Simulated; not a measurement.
# Sb2Pt3: one candidate structure, part 2 of 4

Aim: relax Sb2Pt3 from this start, Zr3Ga2 type (P4/mbm, No. 127), and see where it ends.

DFT PBE, scalar-relativistic, plane waves, PAW. Earlier steps stand in the parts before.

## 3. Coarse relaxation

File input.yaml:

```yaml
crystal:
  lattice:
    - [7.4724908417, 0.0, 0.0]
    - [0.0, 7.4724908417, 0.0]
    - [0.0, 0.0, 3.7540394867]
  atoms:
    - { symbol: Sb, position: [0.38, 0.88, 0.0] }
    - { symbol: Sb, position: [0.12, 0.38, 0.0] }
    - { symbol: Sb, position: [0.62, 0.12, 0.0] }
    - { symbol: Sb, position: [0.88, 0.62, 0.0] }
    - { symbol: Pt, position: [0.0, 0.0, 0.0] }
    - { symbol: Pt, position: [0.5, 0.5, 0.0] }
    - { symbol: Pt, position: [0.18, 0.68, 0.5] }
    - { symbol: Pt, position: [0.32, 0.18, 0.5] }
    - { symbol: Pt, position: [0.82, 0.32, 0.5] }
    - { symbol: Pt, position: [0.68, 0.82, 0.5] }
basis:
  ecutwfc: 420
kpoints:
  mp_grid: { grid: [4, 4, 4] }
hamiltonian:
  xc: pbe
scf:
  occupations: { method: gaussian, width: 0.1 }
  lower_state_search: "off"
output:
  forces: true
  stress: true
  eigenvalues: true
relax:
  adjacent_minimum: "off"
  f_tol: 0.04
  max_steps: 70
  cell: { stress_tol: 0.4 }
```

The run is started by

```console
> dft run input.yaml --threads 1 --pin off --max-ram 2560MiB --backend cpu --events-out ev --progress --plain --runs-dir out
```

Output:

```text
Warning: RAYON_NUM_THREADS=1 ignored (pool sized by the plan → 1); use --threads N
Engine: dft, x86_64-unknown-linux-gnu
Pseudopotentials: kind: paw
Pseudopotential: Sb, paw, valence charge 15, recommended cutoff 420 eV (normal), Sb.paw
Pseudopotential: Pt, paw, valence charge 18, recommended cutoff 420 eV (normal), Pt.paw
Functional definition: PBE
  parameter kappa = 0.804
  parameter beta = 0.06672455060314922
  exchange = pbe_x(kappa = kappa, mu = beta*pi^2/3)
  correlation = pbe_c(beta = beta)
Crystal: 10 atoms, lattice volume = 209.619 Å³
Basis set: ecut = 420 eV, 4101 PW (Γ), exchange–correlation on 100×100×54 points (8 copies of the dense FFT grid, shifted against one another)
Bands: 101, of which v1, the nominal top of the filled ones, is band 84 counted from 1 (83 counted from 0)
Symmetry: 16 space group operations
Space group: P4/mbm (ITA 127), of the structure as read, at distance tolerance 5.9e-5 Å
k-points: 18 of 64
Non-local potential: Sb, projectors of the file, l = 0: 2, l = 1: 2, l = 2: 2, l = 3: 2
Non-local potential: Pt, projectors of the file, l = 0: 3, l = 1: 2, l = 2: 2, l = 3: 1
PAW form: soft (Blöchl's): semilocal exchange-correlation on the pseudo side does not see the compensation charge
PAW one-centre angular grid: Sb, 590 points (default); XC on 64 Gauss nodes
PAW one-centre angular grid: Pt, 590 points (default); XC on 64 Gauss nodes
Initial density: superposition of atomic densities (neutral atoms: chi_scale 0, normalization atom), corrected by the library's trained network
Initial wavefunctions: pseudopotential atomic-orbital guess
Functional: x = pbe(κ = 0.804, μ = 0.2195149727645171), c = pbe(β = 0.06672455060314922)
SCF iter   1: F=—  HF=-101072.512847 eV  |F-HF|=—  |Δ(HF+E_count)|=         —  Δρ=4.35e-3  dr2=3.30e-2  ethr=1.77e-3  ⟨swp⟩=6.0  Hψ=6835  notcnv=0  defer=18
preconditioner: auto → Kerker (q_TF=auto, 2.629 Å⁻¹)  [metal: Δε(μ)=0.082 eV  Ē_g=7.212 eV  σ=0.100 eV  W_gap=0.44  n_scr=70 (ndim 8)  ℏωp=22.9 eV  f_vac=0.000  D(μ)=2.81/eV (n_scr^D=8)]
SCF iter   2: F=—  HF=-101072.513189 eV  |F-HF|=—  |Δ(HF+E_count)|=   3.42e-4  Δρ=2.30e-3  dr2=8.54e-3  ethr=1.96e-5  ⟨swp⟩=1.5  Hψ=2270  notcnv=0  defer=22
SCF iter   3: F=—  HF=-101072.513423 eV  |F-HF|=—  |Δ(HF+E_count)|=   2.34e-4  Δρ=3.90e-4  dr2=4.27e-4  ethr=5.08e-6  ⟨swp⟩=2.1  Hψ=2213  notcnv=0  defer=22
SCF iter   4: F=—  HF=-101072.513427 eV  |F-HF|=—  |Δ(HF+E_count)|=   3.83e-6  Δρ=1.17e-4  dr2=6.52e-5  ethr=2.54e-7  ⟨swp⟩=2.3  Hψ=2525  notcnv=0  defer=22
SCF iter   5: F=—  HF=-101072.513307 eV  |F-HF|=—  |Δ(HF+E_count)|=   1.19e-4  Δρ=3.97e-5  dr2=8.00e-6  ethr=3.88e-8  ⟨swp⟩=1.7  Hψ=1895  notcnv=0  defer=22
SCF iter   6: F=—  HF=-101072.513307 eV  |F-HF|=—  |Δ(HF+E_count)|=   7.52e-7  Δρ=1.34e-5  dr2=9.24e-7  ethr=4.76e-9  ⟨swp⟩=2.2  Hψ=2444  notcnv=0  defer=22
SCF iter   7: F=-101072.513306 eV  HF=-101072.513307 eV  |F-HF|=2.54e-8  |Δ(HF+E_count)|=   8.63e-8  Δρ=4.79e-6  dr2=7.22e-8  ethr=5.95e-11  ⟨swp⟩=8.0  Hψ=8403  notcnv=0
SCF 1 converged in 7 iterations: F = -101072.513306 eV  dr2 = 7.22e-8
relax step   1: F+E_penalty+E_count = -101072.51330649 eV  Δ(F+E_penalty+E_count) = +0.000e0 eV  max|allowed force component| = 3.107e0 eV/Å  Δτ_max = 0.0000 Å  P = -4.293 GPa  Ω = 209.619 Å³  (7 SCF iters, dr2 threshold 1.00e-7 eV, accepted)
Crystal: 10 atoms, lattice volume = 200.570 Å³
Basis set: ecut = 420 eV, 3901 PW (Γ), exchange–correlation on 100×100×54 points (8 copies of the dense FFT grid, shifted against one another)
Initial density: handed on by an earlier stage of this run
Initial wavefunctions: those handed on with the density
iter 1 solved again at ethr=2.08e-4 eV; its pass at ethr=3.10e-3 eV (dr2=3.49e-1 eV) is discarded
SCF iter   1: F=—  HF=-101074.593299 eV  |F-HF|=—  |Δ(HF+E_count)|=         —  Δρ=1.40e-2  dr2=3.61e-1  ethr=2.08e-4  ⟨swp⟩=1.8  Hψ=8092  notcnv=0
preconditioner: auto → Kerker (q_TF=auto, 2.649 Å⁻¹)  [metal: Δε(μ)=0.043 eV  Ē_g=7.547 eV  σ=0.100 eV  W_gap=0.23  n_scr=70 (ndim 8)  ℏωp=23.5 eV  f_vac=0.000  D(μ)=4.82/eV (n_scr^D=30)]
SCF iter   2: F=—  HF=-101074.527257 eV  |F-HF|=—  |Δ(HF+E_count)|=   6.60e-2  Δρ=7.55e-3  dr2=1.17e-1  ethr=2.08e-4  ⟨swp⟩=1.3  Hψ=1828  notcnv=0
SCF iter   3: F=—  HF=-101074.502859 eV  |F-HF|=—  |Δ(HF+E_count)|=   2.44e-2  Δρ=1.00e-3  dr2=1.93e-3  ethr=6.96e-5  ⟨swp⟩=2.2  Hψ=2557  notcnv=0
SCF iter   4: F=—  HF=-101074.502866 eV  |F-HF|=—  |Δ(HF+E_count)|=   7.09e-6  Δρ=2.86e-4  dr2=1.73e-4  ethr=1.15e-6  ⟨swp⟩=2.2  Hψ=2523  notcnv=0
SCF iter   5: F=—  HF=-101074.502787 eV  |F-HF|=—  |Δ(HF+E_count)|=   7.92e-5  Δρ=7.18e-5  dr2=1.62e-5  ethr=1.03e-7  ⟨swp⟩=2.3  Hψ=2963  notcnv=0
SCF iter   6: F=—  HF=-101074.502786 eV  |F-HF|=—  |Δ(HF+E_count)|=   1.04e-6  Δρ=2.15e-5  dr2=1.45e-6  ethr=9.63e-9  ⟨swp⟩=2.0  Hψ=2459  notcnv=0
SCF iter   7: F=-101074.502786 eV  HF=-101074.502786 eV  |F-HF|=1.91e-8  |Δ(HF+E_count)|=   3.64e-8  Δρ=5.87e-6  dr2=7.69e-8  ethr=5.95e-10  ⟨swp⟩=5.9  Hψ=7060  notcnv=0
SCF 2 converged in 7 iterations: F = -101074.502786 eV  dr2 = 7.69e-8
relax step   2: F+E_penalty+E_count = -101074.50278592 eV  Δ(F+E_penalty+E_count) = -1.989e0 eV  max|allowed force component| = 5.186e-1 eV/Å  Δτ_max = 0.1949 Å  P = -0.616 GPa  Ω = 200.570 Å³  energy of the carried Pulay correction = +3.129e-3 eV  (7 SCF iters, dr2 threshold 1.00e-6 eV, accepted)
Crystal: 10 atoms, lattice volume = 193.953 Å³
Basis set: ecut = 420 eV, 3725 PW (Γ), exchange–correlation on 100×100×54 points (8 copies of the dense FFT grid, shifted against one another)
iter 1 solved again at ethr=9.48e-5 eV; its pass at ethr=3.10e-3 eV (dr2=1.59e-1 eV) is discarded
SCF iter   1: F=—  HF=-101075.132864 eV  |F-HF|=—  |Δ(HF+E_count)|=         —  Δρ=1.52e-2  dr2=1.60e-1  ethr=9.48e-5  ⟨swp⟩=2.0  Hψ=8606  notcnv=0
preconditioner: auto → Kerker (q_TF=auto, 2.664 Å⁻¹)  [metal: Δε(μ)=0.057 eV  Ē_g=7.807 eV  σ=0.100 eV  W_gap=0.30  n_scr=70 (ndim 8)  ℏωp=23.8 eV  f_vac=0.000  D(μ)=5.21/eV (n_scr^D=38)]
SCF iter   2: F=—  HF=-101075.113325 eV  |F-HF|=—  |Δ(HF+E_count)|=   1.95e-2  Δρ=8.37e-3  dr2=4.93e-2  ethr=9.48e-5  ⟨swp⟩=1.0  Hψ=1818  notcnv=0
SCF iter   3: F=—  HF=-101075.107621 eV  |F-HF|=—  |Δ(HF+E_count)|=   5.70e-3  Δρ=8.34e-4  dr2=1.23e-3  ethr=2.94e-5  ⟨swp⟩=2.0  Hψ=2626  notcnv=0
SCF iter   4: F=—  HF=-101075.107630 eV  |F-HF|=—  |Δ(HF+E_count)|=   9.06e-6  Δρ=1.79e-4  dr2=8.48e-5  ethr=7.31e-7  ⟨swp⟩=2.1  Hψ=2571  notcnv=0
SCF iter   5: F=—  HF=-101075.107577 eV  |F-HF|=—  |Δ(HF+E_count)|=   5.33e-5  Δρ=4.79e-5  dr2=4.72e-6  ethr=5.05e-8  ⟨swp⟩=2.1  Hψ=2889  notcnv=0
SCF iter   6: F=-101075.107576 eV  HF=-101075.107576 eV  |F-HF|=3.75e-7  |Δ(HF+E_count)|=   9.94e-7  Δρ=1.34e-5  dr2=6.37e-7  ethr=5.95e-10  ⟨swp⟩=6.7  Hψ=7505  notcnv=0
SCF 3 converged in 6 iterations: F = -101075.107576 eV  dr2 = 6.37e-7
relax step   3: F+E_penalty+E_count = -101075.10757558 eV  Δ(F+E_penalty+E_count) = -6.048e-1 eV  max|allowed force component| = 5.311e-1 eV/Å  Δτ_max = 0.1710 Å  P = +2.725 GPa  Ω = 193.953 Å³  energy of the carried Pulay correction = +5.506e-3 eV  (6 SCF iters, dr2 threshold 1.00e-6 eV, accepted)
[... 11 lines left out ...]
relax step   4: F+E_penalty+E_count = -101075.73560972 eV  Δ(F+E_penalty+E_count) = -6.280e-1 eV  max|allowed force component| = 4.570e-1 eV/Å  Δτ_max = 0.1955 Å  P = +0.313 GPa  Ω = 197.192 Å³  energy of the carried Pulay correction = +4.332e-3 eV  (6 SCF iters, dr2 threshold 1.00e-6 eV, accepted)
[... 11 lines left out ...]
relax step   5: F+E_penalty+E_count = -101075.53913317 eV  Δ(F+E_penalty+E_count) = +1.965e-1 eV  max|allowed force component| = 1.330e0 eV/Å  Δτ_max = 0.1989 Å  P = +3.660 GPa  Ω = 197.003 Å³  energy of the carried Pulay correction = +4.400e-3 eV  (7 SCF iters, dr2 threshold 1.00e-6 eV, rejected (line search))
[... 13 lines left out ...]
relax step   6: F+E_penalty+E_count = -101075.89689319 eV  Δ(F+E_penalty+E_count) = -1.613e-1 eV  max|allowed force component| = 1.256e-1 eV/Å  Δτ_max = 0.0942 Å  P = -1.734 GPa  Ω = 201.143 Å³  energy of the carried Pulay correction = +2.927e-3 eV  (8 SCF iters, accepted)
[... 10 lines left out ...]
relax step   7: F+E_penalty+E_count = -101075.94727862 eV  Δ(F+E_penalty+E_count) = -5.039e-2 eV  max|allowed force component| = 1.973e-2 eV/Å  Δτ_max = 0.0464 Å  P = +0.160 GPa  Ω = 198.363 Å³  energy of the carried Pulay correction = +3.913e-3 eV  (6 SCF iters, dr2 threshold 1.00e-6 eV, accepted)
Basis set: ecut = 420 eV, 3869 PW (Γ), exchange–correlation on 100×100×50 points (8 copies of the dense FFT grid, shifted against one another)
Initial wavefunctions: pseudopotential atomic-orbital guess (no wavefunctions were taken with the density)
iter 1 solved again at ethr=8.09e-8 eV; its pass at ethr=3.10e-3 eV (dr2=1.36e-4 eV) is discarded
SCF iter   1: F=—  HF=-101075.942734 eV  |F-HF|=—  |Δ(HF+E_count)|=         —  Δρ=1.27e-4  dr2=5.41e-6  ethr=8.09e-8  ⟨swp⟩=3.8  Hψ=11299  notcnv=0
preconditioner: auto → Kerker (q_TF=auto, 2.654 Å⁻¹)  [metal: Δε(μ)=0.030 eV  Ē_g=7.793 eV  σ=0.100 eV  W_gap=0.17  n_scr=70 (ndim 8)  ℏωp=23.6 eV  f_vac=0.000  D(μ)=6.07/eV (n_scr^D=38)]
SCF iter   2: F=—  HF=-101075.942736 eV  |F-HF|=—  |Δ(HF+E_count)|=   2.84e-6  Δρ=6.63e-5  dr2=1.42e-6  ethr=3.22e-9  ⟨swp⟩=2.6  Hψ=3355  notcnv=0
SCF iter   3: F=—  HF=-101075.942738 eV  |F-HF|=—  |Δ(HF+E_count)|=   1.30e-6  Δρ=4.95e-6  dr2=4.73e-8  ethr=8.47e-10  ⟨swp⟩=2.0  Hψ=3331  notcnv=0
SCF iter   4: F=—  HF=-101075.942738 eV  |F-HF|=—  |Δ(HF+E_count)|=   6.75e-9  Δρ=1.28e-6  dr2=8.86e-9  ethr=2.81e-11  ⟨swp⟩=2.6  Hψ=2557  notcnv=0
iter 5 did not close the SCF: its close was put off for the readings that it lacked (scf_convergence_deferred on its scf_iter line)
SCF iter   5: F=-101075.942738 eV  HF=-101075.942738 eV  |F-HF|=5.82e-11  |Δ(HF+E_count)|=   1.38e-9  Δρ=2.92e-7  dr2=2.53e-10  ethr=5.28e-12  ⟨swp⟩=2.0  Hψ=2503  notcnv=0
SCF iter   6: F=-101075.942738 eV  HF=-101075.942738 eV  |F-HF|=4.37e-11  |Δ(HF+E_count)|=    0.00e0  Δρ=8.97e-8  dr2=1.34e-11  ethr=1.00e-12  ⟨swp⟩=2.3  Hψ=4602  notcnv=0
SCF 8 converged in 6 iterations: F = -101075.942738 eV  dr2 = 1.34e-11
relax step   8: F+E_penalty+E_count = -101075.94273769 eV  Δ(F+E_penalty+E_count) = +4.541e-3 eV  max|allowed force component| = 1.976e-2 eV/Å  Δτ_max = 0.0000 Å  P = +0.176 GPa  Ω = 198.363 Å³  stress off target by 2.16e-1 GPa  SCF on the basis re-selected at this cell (its energy is not comparable with the rows above)  (6 SCF iters)
basis re-selected at this cell: Δ(F+E_penalty+E_count) = +4.541e-3 eV, ΔP = +0.016 GPa vs the last step (what re-selecting the basis moved, of the pressure what is left beyond the Pulay correction that the steps carried, after the strain that the cell walked since its last selection, with what the two solves' SCF thresholds leave and, on support functions, any second-order correction that the steps lacked; it is no measure of the basis error at this ecutwfc). The dense FFT grid was sized anew with the basis: this SCF ran on 50×50×25 points, the steps before it on 50×50×27, so part of this shift can come from that change (see relax.cell in the input reference). This SCF's stress stands 2.16e-1 GPa from its target on what of the cell is left free (relax.cell.stress_tol is 4.00e-1 GPa) and its largest allowed force component is 1.98e-2 eV/Å (relax.f_tol is 4.00e-2 eV/Å): within both
SCF converged after 6 iterations
Free energy (F): -101075.942738 eV
Harris-Foulkes:  -101075.942738 eV  (|F-HF|=4.37e-11)
Internal energy: -101075.912369 eV  (E = F + TS)
E sigma→0 (E₀):  -101075.927553 eV
Entropy (-TS):   -0.030369 eV (-3.037 meV/atom)
Fermi energy:    16.818524 eV
--- Per-component energies (eV) ---
  E_band       = -1721.425838
  E_kinetic    = 4668.475018
  E_local      = -16328.213808  (includes V_loc(G=0)·N_el)
  E_nonlocal   = 2663.569297
  E_hartree    = 6603.426166
  E_xc         = -2124.944046
  E_vxc        = -2202.688888  (∫ρ·V_xc dr)
  E_paw        = -75038.134400  (= ΣΔE_a)
  E_vpaw       = -3729.420966  (= ΣTr[D̂ρ^β])
  E_aug_tail   = 0.001205  (compensation charges beyond the density's cutoff)
  E_ewald      = -21520.091802
  E_smearing   = -0.030369  (= −TS)
  E_closure    = 0.000000  (closes the sum)
  Σ components = -101075.942738   (vs F -101075.942738, Δ=0.00e0)
--- Forces (eV/Å), atoms counted from 1 ---
  atom   1  Sb     0.01338535     0.01338535     0.00000000
  atom   2  Sb    -0.01338535     0.01338535     0.00000000
  atom   3  Sb    -0.01338535    -0.01338535     0.00000000
  atom   4  Sb     0.01338535    -0.01338535     0.00000000
  atom   5  Pt     0.00000000    -0.00000000     0.00000000
  atom   6  Pt     0.00000000     0.00000000     0.00000000
  atom   7  Pt    -0.01975926    -0.01975926     0.00000000
  atom   8  Pt     0.01975926    -0.01975926     0.00000000
  atom   9  Pt     0.01975926     0.01975926     0.00000000
  atom  10  Pt    -0.01975926     0.01975926     0.00000000
  max |Σ_I F_I| component: 0.00e0 eV/Å
--- Stress (GPa, compression-positive) ---
        0.216182      -0.000000       0.000000
       -0.000000       0.216182       0.000000
        0.000000       0.000000       0.096577
  P = ⅓ Tr σ = 0.1763 GPa (1.763 kbar)
--- Band table (eV; the first three rows and the last of 18) ---
  k-point 0: bands = ["-81.2683", "-81.2683", "-81.2638", "-81.2638", "-80.9584", "-80.9584", "-35.6902", "-35.6884", "-35.5820", "-35.5820", "-35.5465", "-35.5464", "-35.5363", "-35.5363", "-35.4367", "-35.4367", "-35.4241", "-35.4229", "-35.3684", "-35.3684", "-35.3658", "-35.3658", "-34.9697", "-34.9696", "-12.6599", "-12.6516", "-12.6482", "-12.6479", "-12.6479", "-12.6424", "-12.6409", "-12.6402", "-12.6398", "-12.6398", "-12.6287", "-12.6263", "-12.6263", "-12.6208", "-12.6208", "-12.6156", "-12.6128", "-12.6106", "-12.6106", "-12.6088", "4.2977", "6.2509", "6.2897", "6.2897", "9.1758", "10.3106", "11.1675", "11.1675", "11.9481", "12.1038", "12.3334", "12.5151", "12.5481", "12.7572", "12.7572", "12.9049", "12.9049", "13.3089", "13.5226", "13.7682", "13.7957", "13.8559", "14.0444", "14.0444", "14.1351", "14.1351", "14.1413", "14.3155", "14.4679", "14.6797", "14.9164", "14.9287", "14.9287", "15.1033", "15.2258", "15.2258", "15.2680", "15.2680", "16.1762", "16.5804", "18.3764", "18.7449", "18.7449", "19.8581", "20.1697", "20.4823", "20.4823", "20.5418", "20.5418", "20.8354", "22.8991", "23.1249", "23.4086", "23.4086", "23.7381", "24.1505", "24.1505"]
  k-point 1: bands = ["-81.2682", "-81.2682", "-81.2637", "-81.2637", "-80.9583", "-80.9583", "-35.6895", "-35.6882", "-35.5816", "-35.5816", "-35.5519", "-35.5516", "-35.5417", "-35.5417", "-35.4349", "-35.4349", "-35.4239", "-35.4225", "-35.3679", "-35.3679", "-35.3669", "-35.3669", "-34.9739", "-34.9738", "-12.6517", "-12.6485", "-12.6451", "-12.6449", "-12.6441", "-12.6441", "-12.6362", "-12.6333", "-12.6333", "-12.6310", "-12.6295", "-12.6231", "-12.6231", "-12.6197", "-12.6197", "-12.6165", "-12.6155", "-12.6155", "-12.6150", "-12.6133", "4.9816", "6.4946", "6.7326", "6.7326", "10.0049", "10.3590", "11.1874", "11.6140", "11.6278", "11.6278", "12.0274", "12.0669", "12.0829", "12.0829", "12.7414", "12.9984", "12.9984", "13.1147", "13.2184", "13.7585", "13.7585", "13.8995", "14.0374", "14.0374", "14.1072", "14.3430", "14.3960", "14.5697", "14.6969", "14.7485", "14.7485", "15.0329", "15.1657", "15.1666", "15.1666", "15.4058", "16.0005", "16.0794", "16.0794", "16.1250", "17.2823", "17.2823", "17.7351", "18.9814", "19.2371", "19.2371", "19.3707", "20.6398", "20.8860", "21.4482", "21.4482", "22.2417", "22.4559", "22.4559", "23.0124", "23.8932", "24.6087"]
  k-point 2: bands = ["-81.2682", "-81.2681", "-81.2636", "-81.2636", "-80.9583", "-80.9583", "-35.6888", "-35.6880", "-35.5811", "-35.5811", "-35.5573", "-35.5566", "-35.5471", "-35.5471", "-35.4330", "-35.4330", "-35.4238", "-35.4221", "-35.3682", "-35.3682", "-35.3673", "-35.3673", "-34.9781", "-34.9778", "-12.6610", "-12.6487", "-12.6480", "-12.6480", "-12.6448", "-12.6392", "-12.6302", "-12.6275", "-12.6275", "-12.6229", "-12.6207", "-12.6207", "-12.6206", "-12.6206", "-12.6199", "-12.6179", "-12.6148", "-12.6148", "-12.6095", "-12.6095", "6.1101", "6.7649", "7.3372", "7.3372", "9.4261", "10.3509", "10.8614", "11.0364", "11.0364", "11.5846", "11.9102", "12.0792", "12.3029", "12.3029", "12.4109", "13.0700", "13.1221", "13.1221", "13.4205", "13.4974", "13.4974", "13.5369", "14.1156", "14.1156", "14.3070", "14.4835", "14.7762", "14.9906", "14.9906", "14.9929", "15.0812", "15.0812", "15.0971", "15.2164", "15.4461", "15.6488", "16.3342", "16.3342", "16.4825", "16.4825", "16.7044", "16.7292", "16.9121", "17.4179", "17.9669", "18.9725", "18.9725", "19.2670", "19.3866", "19.3866", "21.4969", "21.6557", "22.0308", "23.3222", "23.4776", "24.0559", "24.0559"]
  k-point 17: bands = ["-81.2681", "-81.2681", "-81.2636", "-81.2636", "-80.9583", "-80.9583", "-35.6884", "-35.6884", "-35.5811", "-35.5811", "-35.5576", "-35.5576", "-35.5465", "-35.5465", "-35.4332", "-35.4332", "-35.4228", "-35.4228", "-35.3678", "-35.3678", "-35.3676", "-35.3676", "-34.9780", "-34.9780", "-12.6549", "-12.6549", "-12.6480", "-12.6480", "-12.6400", "-12.6400", "-12.6333", "-12.6333", "-12.6213", "-12.6213", "-12.6202", "-12.6202", "-12.6202", "-12.6202", "-12.6193", "-12.6193", "-12.6149", "-12.6149", "-12.6113", "-12.6113", "6.7949", "6.7949", "6.8023", "6.8023", "10.0790", "10.0790", "11.2771", "11.2771", "11.4927", "11.4927", "11.7650", "11.7650", "12.0444", "12.0444", "12.4101", "12.4101", "13.0782", "13.0782", "13.4831", "13.4831", "13.5042", "13.5042", "14.4782", "14.4782", "14.4879", "14.4879", "14.7552", "14.7552", "14.8976", "14.8976", "15.1359", "15.1359", "15.1476", "15.1476", "15.1850", "15.1850", "16.0495", "16.0495", "16.4735", "16.4735", "17.5909", "17.5909", "17.7244", "17.7244", "18.5236", "18.5236", "19.2810", "19.2810", "19.3324", "19.3324", "21.2193", "21.2193", "22.1356", "22.1356", "22.3910", "22.3910", "23.4212"]
--- Relaxed structure (7 steps of the walk, 6 accepted, 1 SCFs on fresh bases) ---
  F+E_penalty+E_count = -101075.94273769 eV   max|allowed force component| = 1.976e-2 eV/Å   (the final SCF, on the basis selected at the relaxed cell)
  cell:  # Å, volume = 198.3629 Å³
    - [7.403303018143368, 7.268039161427788e-34, 0.0]
    - [-7.268039161427788e-34, 7.403303018143368, 0.0]
    - [0.0, 0.0, 3.6191736263011043]
  atoms:
    - { symbol: Sb, position: [0.33076565238686945, 0.8307656523868695, 0.0] }
    - { symbol: Sb, position: [0.1692343476131306, 0.33076565238686945, 0.0] }
    - { symbol: Sb, position: [0.6692343476131305, 0.1692343476131306, 0.0] }
    - { symbol: Sb, position: [0.8307656523868695, 0.6692343476131305, 0.0] }
    - { symbol: Pt, position: [5.571550946721775e-19, 2.7857754733608714e-19, 0.0] }
    - { symbol: Pt, position: [0.5, 0.5, 0.0] }
    - { symbol: Pt, position: [0.13455274700842856, 0.6345527470084285, 0.5] }
    - { symbol: Pt, position: [0.3654472529915715, 0.13455274700842856, 0.5] }
    - { symbol: Pt, position: [0.8654472529915717, 0.3654472529915715, 0.5] }
    - { symbol: Pt, position: [0.6345527470084285, 0.8654472529915717, 0.5] }
```

Wall time 7.3 min (1 thread of an x86-64 CPU, shared host); peak memory 0.75 GiB.

The steps of the relaxation:

```
step  E - E(step 1) (eV/cell)  largest force component (eV/Å)  pressure (GPa)  volume (Å³)
   1                   0.0000                          3.1069           -4.29       209.62
   2                  -1.9895                          0.5186           -0.62       200.57
   3                  -2.5943                          0.5311            2.73       193.95
   4                  -3.2223                          0.4570            0.31       197.19
   5                  -3.0258                          1.3296            3.66       197.00
   6                  -3.3836                          0.1256           -1.73       201.14
   7                  -3.4340                          0.0197            0.16       198.36
   8                  -3.4294                          0.0198            0.18       198.36
```

Step 1 is the start. Step 8 repeats the geometry before it on a plane-wave basis chosen anew for that cell, so its energy need not be comparable with the rows above. Step 5 was tried and not accepted.

|  | before | after | change |
| --- | --- | --- | --- |
| a (Å) | 7.472 | 7.403 | -0.9 % |
| b (Å) | 7.472 | 7.403 | -0.9 % |
| c (Å) | 3.754 | 3.619 | -3.6 % |
| volume (Å³/atom) | 20.96 | 19.84 | -5.4 % |
| shortest distance (Å) | 2.536 | 2.738 | +7.9 % |
| space group (0.01 Å) | P4/mbm | P4/mbm | same |

Forces and stress were held to the start's 16 operations: a distortion of lower symmetry was not tested.

(Part 2 of 4 ends here.)
